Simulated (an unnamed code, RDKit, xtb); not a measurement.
# Isomers of C3H8SSeSi, a sample narrowed down

A sample of isomers of C3H8SSeSi is drawn. Aim: find which of them has the lowest free energy at 298.15 K, then its properties. The sample is small against all isomers, and the most stable one of this formula need not be in it.

The funnel: GFN2-xTB relaxations, single points with a density functional, relaxations at B3LYP-D3(BJ)/def2-SVP, harmonic vibrations (at GFN2-xTB), and a last energy at a higher level. All values are calculated.

### 1 Candidates

Isomers were taken from a list of plausible structures; this is a sample, not all of them. That gives 6 candidates.

```csv
label,SMILES,spin
c067,C=C(SC)[Se][SiH3],singlet
c470,[SiH3]S[C@@H]1CC[Se]1,singlet
c472,C=C[Si@H](S)[Se]C,singlet
c513,[SiH3][Se]C1CSC1,singlet
c674,[SiH3][C@@H]1CSC[Se]1,singlet
c953,C[C@@H]1C[Se][SiH2]S1,singlet
```

Candidates are built by distance geometry, with a force field where one applies, in up to four conformers (letters a to d).

Q: Predict the outcome of this search (final energies at CCSD(T)/def2-SVP + MP2/def2-TZVPP - MP2/def2-SVP).

| quantity | value |
| --- | --- |
| lowest structure found | C[C@@H]1C[Se][SiH2]S1, singlet |
| next finalist | [SiH3][Se]C1CSC1, singlet, 39.4 kcal/mol higher in G |
| share at equilibrium, among the finalists | 100.0 % |

`C[C@@H]1C[Se][SiH2]S1` comes out lowest. Among the finalists first place is clear (39.4 kcal/mol); structures outside the list aren't covered. B3LYP-D3(BJ)/def2-SVP, HF/def2-SVP and MP2/def2-SVP already put its bonding pattern lowest among the structures in one piece. The search is not exhaustive (a finite list of starts, one conformer a finalist), so a lower isomer can't be ruled out. Only 6 drawn patterns were tried, so whole families of isomers are missing, and the result ranks this sample alone.

One program was a development build of the unnamed code.
